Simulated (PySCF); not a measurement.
# digermathiane (Ge2H6S): core binding energies at several levels of theory

How much do the core binding energies of digermathiane (Ge2H6S) (`[GeH3][S][GeH3]`) depend on the level of theory, and what does each level cost?

Programs: PySCF 2.14.0, with density-fitted response routines of our own. Each step states its level of theory. These are calculated values for one molecule in the gas phase, unless marked as measured. Atoms are numbered from 0 throughout.

### 1 Starting geometry

9 atoms, charge 0, multiplicity 1; geometry from: GFN2-xTB. The atoms were then displaced at random by about 0.01 Å, so the start is not that level's minimum.

Bonds of the start (Å): Ge0–S1 2.23, S1–Ge2 2.21, Ge0–H3 1.48, Ge0–H4 1.49, Ge0–H5 1.52, Ge2–H6 1.51, Ge2–H7 1.47, Ge2–H8 1.53.

### 2 Optimising the geometry at PBE0-D3(BJ)/def2-SVP

What the job is given:

```
{"job": {"xc": "PBE0", "basis": "def2-SVP", "d3": "d3bj", "grid": 1, "shake": 0.01, "kind": "geom"}, "charge": 0, "multiplicity": 1}
Ge     1.592360     0.473150     0.339350
S      0.029930     0.776930    -1.224390
Ge    -1.586870    -0.446990    -0.339860
H      1.974070    -0.948620     0.484460
H      2.760480     1.276500    -0.125030
H      1.097080     1.007100     1.668710
H     -1.126990    -1.878340    -0.165790
H     -2.707340    -0.360320    -1.282340
H     -1.974920     0.083430     1.038390
```

Run with:

```sh
> OMP_NUM_THREADS=1 python probes_run.py task.json out
```

This one command runs all jobs of the session in turn.

Standard output:

```text
step   0  E = -4554.51873209  max force = 0.022511
step   1  E = -4554.52246548  max force = 0.007876
step   2  E = -4554.52305293  max force = 0.000962
step   3  E = -4554.52305806  max force = 0.000161
optimisation converged
```

Wall time 35 s (1 thread of Arm Neoverse N1, shared host); peak memory 0.45 GiB.

Relaxation path:

```
step  energy from step 0 (eV)  largest force component (eV/Å)
   0                   0.0000                          1.1576
   1                  -0.1016                          0.4050
   2                  -0.1176                          0.0495
   3                  -0.1177                          0.0083
```

Close pairs (by a distance rule), those that changed most:

```
  bond  before (Å)  after (Å)  change (Å)
Ge2–H7       1.467      1.535      +0.068
Ge0–H3       1.479      1.540      +0.061
Ge0–H4       1.492      1.535      +0.043
Ge2–H6       1.513      1.540      +0.026
Ge0–H5       1.516      1.540      +0.024
S1–Ge2       2.212      2.230      +0.018
Ge2–H8       1.527      1.540      +0.013
Ge0–S1       2.231      2.230      -0.001
```

The end geometry stands in the next job.

```
                         at the end point                value
rotational constants (GHz, main isotopes)  7.504, 1.097, 0.980
                        dipole moment (D)                 1.40
```

### 3 X-ray photoelectron lines: SCAN, X2C

What the job is given:

```
{"job": {"kind": "xps"}, "charge": 0, "multiplicity": 1}
Ge     1.557185     0.585078     0.223250
S      0.022553     0.771741    -1.384167
Ge    -1.601228    -0.450934    -0.465793
H      1.969450    -0.888846     0.391919
H      2.748989     1.431992    -0.244301
H      0.998439     1.117358     1.555923
H     -1.135999    -1.908741    -0.295609
H     -2.780069    -0.367818    -1.445397
H     -1.990344     0.131055     0.905926
```

With the program's defaults for keys left out, this is: delta-SCF UKS SCAN, pcX-2 on the ionised atom, pcseg-1 elsewhere, spin-free X2C.

Standard output:

```text
ground state, core basis on atom 1 (S), 144 functions
  cycle   1  E = -4590.85922448  |g| = 3.12e-01
  cycle   2  E = -4590.82062301  |g| = 4.59e-01
  cycle   3  E = -4590.88294423  |g| = 6.82e-02
  cycle   4  E = -4590.88433857  |g| = 1.75e-02
  cycle   5  E = -4590.88443674  |g| = 2.97e-03
  cycle   6  E = -4590.88443621  |g| = 1.66e-03
  cycle   7  E = -4590.88444444  |g| = 3.42e-04
  E(ground) = -4591.14579730 Eh
hole in S 1s of atom 1
  cycle   1  E = -4498.65146451  |g| = 5.08e+00
  cycle   2  E = -4498.86664961  |g| = 2.21e+00
  cycle   3  E = -4499.11793679  |g| = 1.12e+00
  cycle   4  E = -4499.80904752  |g| = 3.68e-01
  cycle   5  E = -4499.88543647  |g| = 9.44e-02
  cycle   6  E = -4499.88884358  |g| = 3.54e-02
  cycle   7  E = -4499.88946650  |g| = 8.40e-03
  cycle   8  E = -4499.88950719  |g| = 8.26e-04
  cycle   9  E = -4499.88950830  |g| = 2.85e-04
  E(ion) = -4500.14254973 Eh   <S^2> = 0.7513   hole on atom = 1.000   binding energy = 2476.324 eV
hole in S 2p of atom 1
  cycle   1  E = -4584.21080092  |g| = 1.53e+00
  cycle   2  E = -4584.02716666  |g| = 1.33e+00
  cycle   3  E = -4584.60707898  |g| = 3.11e-01
  cycle   4  E = -4584.66357341  |g| = 1.09e-01
  cycle   5  E = -4584.67125553  |g| = 2.66e-02
  cycle   6  E = -4584.67157713  |g| = 1.38e-02
  cycle   7  E = -4584.67169317  |g| = 1.20e-03
  cycle   8  E = -4584.67169270  |g| = 6.42e-04
  cycle   9  E = -4584.67169295  |g| = 1.42e-04
  E(ion) = -4584.94051309 Eh   <S^2> = 0.7533   hole on atom = 1.001   binding energy = 168.854 eV
  2p3/2 = 168.588 eV   2p1/2 = 169.829 eV
```

It took 11 s on 1 thread of Arm Neoverse N1, shared host; peak memory 0.33 GiB.

Binding energies by hole, beside the orbital energy of the ground state; the difference holds orbital relaxation and, for a density functional, its self-interaction error:

```
     hole  stands for            environment  ΔSCF (eV; 2p as the shell's mean)  −ε (eV)   ⟨S²⟩
S1s on S1          S1  sulfur bonded to 2 Ge                            2476.32   2414.8  0.751
S2p on S1          S1  sulfur bonded to 2 Ge                             169.00    157.9  0.753
```

With the spin-orbit splitting: S1 2p3/2 168.59, 2p1/2 169.83 eV. The table gives each 2p level as the mean over the whole 2p shell (two parts 2p3/2, one part 2p1/2), which differs a little from the single hole in the log.

### 4 Core holes by ΔSCF: B3LYP, X2C

The job, as its differences from that of step 3:

```diff
@@ -1,2 +1,2 @@
-{"job": {"kind": "xps"}, "charge": 0, "multiplicity": 1}
+{"job": {"kind": "xps", "xc": "B3LYP"}, "charge": 0, "multiplicity": 1}
 Ge     1.557185     0.585078     0.223250
```

With the program's defaults for keys left out, this is: delta-SCF UKS B3LYP, pcX-2 on the ionised atom, pcseg-1 elsewhere, spin-free X2C.

Standard output:

```text
ground state, core basis on atom 1 (S), 144 functions
  cycle   1  E = -4591.01231036  |g| = 3.13e-01
  cycle   2  E = -4590.98056152  |g| = 4.53e-01
  cycle   3  E = -4591.04166294  |g| = 3.20e-02
  cycle   4  E = -4591.04191312  |g| = 9.33e-03
  cycle   5  E = -4591.04194565  |g| = 2.27e-03
  cycle   6  E = -4591.04194319  |g| = 7.10e-04
  cycle   7  E = -4591.04194791  |g| = 3.04e-05
  E(ground) = -4591.04956111 Eh
hole in S 1s of atom 1
  cycle   1  E = -4498.89259693  |g| = 5.14e+00
  cycle   2  E = -4499.21163633  |g| = 2.19e+00
  cycle   3  E = -4499.67543871  |g| = 9.03e-01
  cycle   4  E = -4500.06757419  |g| = 2.90e-01
  cycle   5  E = -4500.11833348  |g| = 3.80e-02
  cycle   6  E = -4500.11893124  |g| = 1.99e-02
  cycle   7  E = -4500.11914203  |g| = 9.02e-04
  cycle   8  E = -4500.11914234  |g| = 2.67e-04
  E(ion) = -4500.12680310 Eh   <S^2> = 0.7516   hole on atom = 1.000   binding energy = 2474.134 eV
hole in S 2p of atom 1
  cycle   1  E = -4584.39867563  |g| = 1.53e+00
  cycle   2  E = -4584.31376772  |g| = 1.27e+00
  cycle   3  E = -4584.82134284  |g| = 2.01e-01
  cycle   4  E = -4584.84470934  |g| = 8.07e-02
  cycle   5  E = -4584.84886830  |g| = 1.06e-02
  cycle   6  E = -4584.84893241  |g| = 1.32e-03
  cycle   7  E = -4584.84893461  |g| = 2.34e-04
  E(ion) = -4584.85658769 Eh   <S^2> = 0.7520   hole on atom = 1.001   binding energy = 168.519 eV
  2p3/2 = 168.214 eV   2p1/2 = 169.441 eV
```

Run time: 18 s. Hardware: 1 thread of Arm Neoverse N1, shared host; peak memory 0.44 GiB.

Binding energies by hole, beside the orbital energy of the ground state; the difference holds orbital relaxation and, for a density functional, its self-interaction error:

```
     hole  stands for            environment  ΔSCF (eV; 2p as the shell's mean)  −ε (eV)   ⟨S²⟩
S1s on S1          S1  sulfur bonded to 2 Ge                            2474.13   2424.9  0.752
S2p on S1          S1  sulfur bonded to 2 Ge                             168.62    160.1  0.752
```

With the spin-orbit splitting: S1 2p3/2 168.21, 2p1/2 169.44 eV. The table gives each 2p level as the mean over the whole 2p shell (two parts 2p3/2, one part 2p1/2), which differs a little from the single hole in the log.

### 5 Core-electron binding energies: PBE0, X2C

The job, as its differences from that of step 4:

```diff
@@ -1,2 +1,2 @@
-{"job": {"kind": "xps", "xc": "B3LYP"}, "charge": 0, "multiplicity": 1}
+{"job": {"kind": "xps", "xc": "PBE0"}, "charge": 0, "multiplicity": 1}
 Ge     1.557185     0.585078     0.223250
```

Level: delta-SCF UKS PBE0, pcX-2 on the ionised atom, pcseg-1 elsewhere, spin-free X2C.

Standard output:

```text
ground state, core basis on atom 1 (S), 144 functions
  cycle   1  E = -4590.21944613  |g| = 2.86e-01
  cycle   2  E = -4590.20154185  |g| = 3.78e-01
  cycle   3  E = -4590.24482174  |g| = 2.62e-02
  cycle   4  E = -4590.24496242  |g| = 7.27e-03
  cycle   5  E = -4590.24497985  |g| = 1.91e-03
  cycle   6  E = -4590.24498128  |g| = 5.05e-04
  cycle   7  E = -4590.24498463  |g| = 4.53e-05
  E(ground) = -4590.25110467 Eh
hole in S 1s of atom 1
  cycle   1  E = -4498.11635617  |g| = 5.14e+00
  cycle   2  E = -4498.55659187  |g| = 2.06e+00
  cycle   3  E = -4499.02284208  |g| = 7.72e-01
  cycle   4  E = -4499.30759320  |g| = 2.42e-01
  cycle   5  E = -4499.34296002  |g| = 2.87e-02
  cycle   6  E = -4499.34330048  |g| = 1.43e-02
  cycle   7  E = -4499.34340719  |g| = 6.46e-04
  cycle   8  E = -4499.34340625  |g| = 2.02e-04
  E(ion) = -4499.34959097 Eh   <S^2> = 0.7517   hole on atom = 1.000   binding energy = 2473.556 eV
hole in S 2p of atom 1
  cycle   1  E = -4583.60670989  |g| = 1.52e+00
  cycle   2  E = -4583.60018266  |g| = 1.17e+00
  cycle   3  E = -4584.03603450  |g| = 1.74e-01
  cycle   4  E = -4584.05414179  |g| = 6.73e-02
  cycle   5  E = -4584.05702704  |g| = 8.75e-03
  cycle   6  E = -4584.05707040  |g| = 1.25e-03
  cycle   7  E = -4584.05707290  |g| = 2.02e-04
  E(ion) = -4584.06324495 Eh   <S^2> = 0.7523   hole on atom = 1.001   binding energy = 168.380 eV
  2p3/2 = 168.072 eV   2p1/2 = 169.296 eV
```

It took 18 s on 1 thread of Arm Neoverse N1, shared host; peak memory 0.47 GiB.

The holes in one table. −ε is the ground-state orbital energy:

```
     hole  stands for            environment  ΔSCF (eV; 2p as the shell's mean)  −ε (eV)   ⟨S²⟩
S1s on S1          S1  sulfur bonded to 2 Ge                            2473.56   2429.6  0.752
S2p on S1          S1  sulfur bonded to 2 Ge                             168.48    161.3  0.752
```

With the spin-orbit splitting: S1 2p3/2 168.07, 2p1/2 169.30 eV. The table gives each 2p level as the mean over the whole 2p shell (two parts 2p3/2, one part 2p1/2), which differs a little from the single hole in the log.

### 6 Core-electron binding energies: PBE, X2C

The job, as its differences from that of step 5:

```diff
@@ -1,2 +1,2 @@
-{"job": {"kind": "xps", "xc": "PBE0"}, "charge": 0, "multiplicity": 1}
+{"job": {"kind": "xps", "xc": "PBE"}, "charge": 0, "multiplicity": 1}
 Ge     1.557185     0.585078     0.223250
```

Method: delta-SCF UKS PBE, pcX-2 on the ionised atom, pcseg-1 elsewhere, spin-free X2C.

Standard output:

```text
ground state, core basis on atom 1 (S), 144 functions
  cycle   1  E = -4590.08723766  |g| = 3.34e-01
  cycle   2  E = -4590.01086146  |g| = 5.88e-01
  cycle   3  E = -4590.11797321  |g| = 6.93e-02
  cycle   4  E = -4590.11943156  |g| = 1.72e-02
  cycle   5  E = -4590.11955104  |g| = 2.69e-03
  cycle   6  E = -4590.11955246  |g| = 7.13e-04
  cycle   7  E = -4590.11955353  |g| = 1.13e-04
  E(ground) = -4590.12801020 Eh
hole in S 1s of atom 1
  cycle   1  E = -4498.03171358  |g| = 5.18e+00
  cycle   2  E = -4497.94693499  |g| = 2.50e+00
  cycle   3  E = -4498.06155917  |g| = 1.38e+00
  cycle   4  E = -4499.14305313  |g| = 4.27e-01
  cycle   5  E = -4499.25823380  |g| = 1.17e-01
  cycle   6  E = -4499.26464311  |g| = 5.59e-02
  cycle   7  E = -4499.26649685  |g| = 3.02e-03
  cycle   8  E = -4499.26649963  |g| = 1.06e-03
  cycle   9  E = -4499.26649743  |g| = 2.13e-04
  E(ion) = -4499.27503529 Eh   <S^2> = 0.7513   hole on atom = 1.000   binding energy = 2472.235 eV
hole in S 2p of atom 1
  cycle   1  E = -4583.49347797  |g| = 1.54e+00
  cycle   2  E = -4583.10729725  |g| = 1.51e+00
  cycle   3  E = -4583.86197357  |g| = 3.37e-01
  cycle   4  E = -4583.93030822  |g| = 1.48e-01
  cycle   5  E = -4583.94527814  |g| = 2.72e-02
  cycle   6  E = -4583.94574530  |g| = 2.80e-03
  cycle   7  E = -4583.94575131  |g| = 8.13e-04
  cycle   8  E = -4583.94575502  |g| = 1.14e-04
  E(ion) = -4583.95427242 Eh   <S^2> = 0.7514   hole on atom = 1.001   binding energy = 167.996 eV
  2p3/2 = 167.710 eV   2p1/2 = 168.947 eV
```

It took 7.7 s on 1 thread of Arm Neoverse N1, shared host; peak memory 0.35 GiB.

Binding energies by hole, beside the orbital energy of the ground state; the difference holds orbital relaxation and, for a density functional, its self-interaction error:

```
     hole  stands for            environment  ΔSCF (eV; 2p as the shell's mean)  −ε (eV)   ⟨S²⟩
S1s on S1          S1  sulfur bonded to 2 Ge                            2472.24   2402.8  0.751
S2p on S1          S1  sulfur bonded to 2 Ge                             168.12    154.6  0.751
```

With the spin-orbit splitting: S1 2p3/2 167.71, 2p1/2 168.95 eV. The table gives each 2p level as the mean over the whole 2p shell (two parts 2p3/2, one part 2p1/2), which differs a little from the single hole in the log.

(Part 1 of 2 ends here.)
